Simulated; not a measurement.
# wB97M-V/cc-pVDZ run of C2H6S2 (dimethyl disulfide)

Aim: the electronic atomisation energy of C2H6S2 (dimethyl disulfide) at wB97M-V/cc-pVDZ, from 4 runs. 

The calculation is run with an electronic-structure code.

36 further runs of the same task are left out: 36 set aside as unsound or not needed.

### 1 The system as given

C2H6S2: 10 atoms, total charge 0, spin state singlet. As SMILES, `CSSC`. Geometry: relaxed at PBE0-D4/def2-TZVP. This is one conformer, not always the lowest.

Bond lengths: C1–S2 1.805 Å, S2–S3 2.027 Å, S3–C4 1.805 Å, C1–H5 1.090 Å, C1–H6 1.089 Å, C1–H7 1.093 Å, C4–H8 1.093 Å, C4–H9 1.090 Å, C4–H10 1.089 Å. Some angles: C1–S2–S3 103.4°, S2–S3–C4 103.4°, S2–C1–H5 111.3°, S2–C1–H6 110.5°, S2–C1–H7 106.2°, S3–C4–H8 106.2°, S3–C4–H9 111.3°, S3–C4–H10 110.6°, H5–C1–H6 110.3°, H5–C1–H7 109.0°.

### 2 A single-point energy at wB97M-V/cc-pVDZ

Input file molecule.yaml:

```yaml
basis:
  gaussian:
    orbitals: cc-pVDZ
crystal:
  periodic: [false, false, false]
  atoms:
    - {symbol: C, position_ang: [-1.051300, 1.501800, -0.317200]}
    - {symbol: S, position_ang: [0.740400, 1.356700, -0.153900]}
    - {symbol: S, position_ang: [0.967800, -0.119700, 1.216900]}
    - {symbol: C, position_ang: [0.915200, -1.624600, 0.221900]}
    - {symbol: H, position_ang: [-1.485400, 0.595200, -0.738400]}
    - {symbol: H, position_ang: [-1.506100, 1.726500, 0.646700]}
    - {symbol: H, position_ang: [-1.228700, 2.332500, -1.004300]}
    - {symbol: H, position_ang: [1.095800, -2.452600, 0.911400]}
    - {symbol: H, position_ang: [-0.061400, -1.758100, -0.243200]}
    - {symbol: H, position_ang: [1.696600, -1.608900, -0.536800]}
hamiltonian:
  xc: {name: wB97M-V}
accuracy: high
output: {orbitals: {seedname: orbitals}}
```

Command:

```bash
$ dft run molecule.yaml --threads 1 --pin off --max-ram 3480MiB --events-out events.jsonl --progress --plain --runs-dir runs
```

Standard output:

```text
Warning: RAYON_NUM_THREADS=1 ignored (pool sized by the plan → 1); use --threads N
Functional definition: wB97M-V
  name "wB97M-V"
  parameter omega = 0.3/bohr
  parameter cx = 0.15
  parameter cx01 = 1.007
  parameter cx10 = 0.259
  parameter css00 = 0.443
  parameter css04 = -1.437
  parameter css10 = -4.535
  parameter css20 = -3.390
  parameter css43 = 4.278
  parameter cos00 = 1.000
  parameter cos10 = 1.358
  parameter cos20 = 2.924
  parameter cos21 = -8.812
  parameter cos60 = -1.390
  parameter cos61 = 9.142
  parameter b = 6.0
  parameter c = 0.01
  gx(w, u) = 1 - cx + cx01*u + cx10*w
  gss(w, u) = css00 + css04*u^4 + css10*w + css20*w^2 + css43*w^4*u^3
  gos(w, u) = cos00 + cos10*w + (cos20 + cos21*u)*w^2 + (cos60 + cos61*u)*w^6
  exchange = spin_sum(e_x_unif_sr(omega)*gx(b97_w, b97_u_x)) + cx*exact_x_sr(omega) + exact_x_lr(omega)
  correlation = spin_sum(e_c_pw_mod_same_spin*gss(b97_w, b97_u_same))
      + integral(e_c_pw_mod_opposite_spin*gos(b97_w_opposite, b97_u_opposite)) + vv10(b, c)
2274 factors; integrals over basis functions are off by at most 3.5e-9 eV
408 factors; integrals over basis functions are off by at most 2.6e-9 eV
mean field evaluation 1: about -23837.7852 eV, gradient 3.0e1 eV
mean field evaluation 2: about -23838.7892 eV, gradient 2.2e1 eV
mean field evaluation 4: about -23840.0017 eV, gradient 5.1e-1 eV
mean field evaluation 8: about -23840.1808 eV, gradient 5.5e-2 eV
mean field evaluation 16: about -23840.1808 eV, gradient 6.2e-5 eV
mean field -23840.18082824 eV, -876.1104859830 hartree, gradient 2.0e-8 eV, S^2 0.000000; 0 other end points of the search recorded, 0 dependent functions left out
reference -23840.18083242 eV, -876.1104861365 hartree; 25, 25 occupied and 69, 69 virtual orbitals, 2274 factors
Total energy: -23840.18083242 eV, -876.1104861365 hartree
```

Wall time 1.8 min (1 thread of Arm Neoverse V1, shared host); peak memory 0.65 GiB.

### 3 The C atom

Input file run.yaml:

```yaml
crystal:
  periodic: [false, false, false]
  atoms:
    - {symbol: C, position_ang: [0.000000, 0.000000, 0.000000]}
basis:
  gaussian:
    orbitals: cc-pVDZ
hamiltonian:
  xc: {name: wB97M-V}
magnetization:
  spin_polarized: true
  initial_magnetization: 2
accuracy: high
```

Run the same way, it converges to -37.83841 Eh (log not shown).

### 4 The H atom, same level

Input file molecule.yaml:

```yaml
crystal:
  periodic: [false, false, false]
  atoms:
    - {symbol: H, position_ang: [0.000000, 0.000000, 0.000000]}
basis:
  gaussian:
    orbitals: cc-pVDZ
magnetization:
  spin_polarized: true
  initial_magnetization: 1
hamiltonian:
  xc: {name: wB97M-V}
accuracy: high
```

Run the same way, it converges to -0.49171 Eh (log not shown).

### 5 The S atom, same level

Input file molecule.yaml:

```yaml
basis:
  gaussian:
    orbitals: cc-pVDZ
crystal:
  periodic: [false, false, false]
  atoms:
    - symbol: S
      position_ang: [0.000000, 0.000000, 0.000000]
magnetization:
  spin_polarized: true
  initial_magnetization: 2
hamiltonian:
  xc: {name: wB97M-V}
accuracy: high
```

Run the same way, it converges to -398.08441 Eh (log not shown).

### 6 Outcome

At wB97M-V/cc-pVDZ:

| quantity | value |
| --- | --- |
| molecule: total energy | -876.11049 Eh |
| molecule: HOMO energy | -8.78 eV |
| molecule: LUMO energy | 2.28 eV |
| molecule: HOMO–LUMO gap | 11.06 eV |
| C atom: total energy | -37.83841 Eh |
| C atom: ⟨S²⟩ | 2.001 |
| H atom: total energy | -0.49171 Eh |
| H atom: ⟨S²⟩ | 0.750 |
| S atom: total energy | -398.08441 Eh |
| S atom: ⟨S²⟩ | 2.002 |
| electronic atomisation energy | 35.771 eV |

Taking the molecule apart into free atoms costs 35.77 eV (825 kcal/mol), before zero-point energy and without spin-orbit coupling.
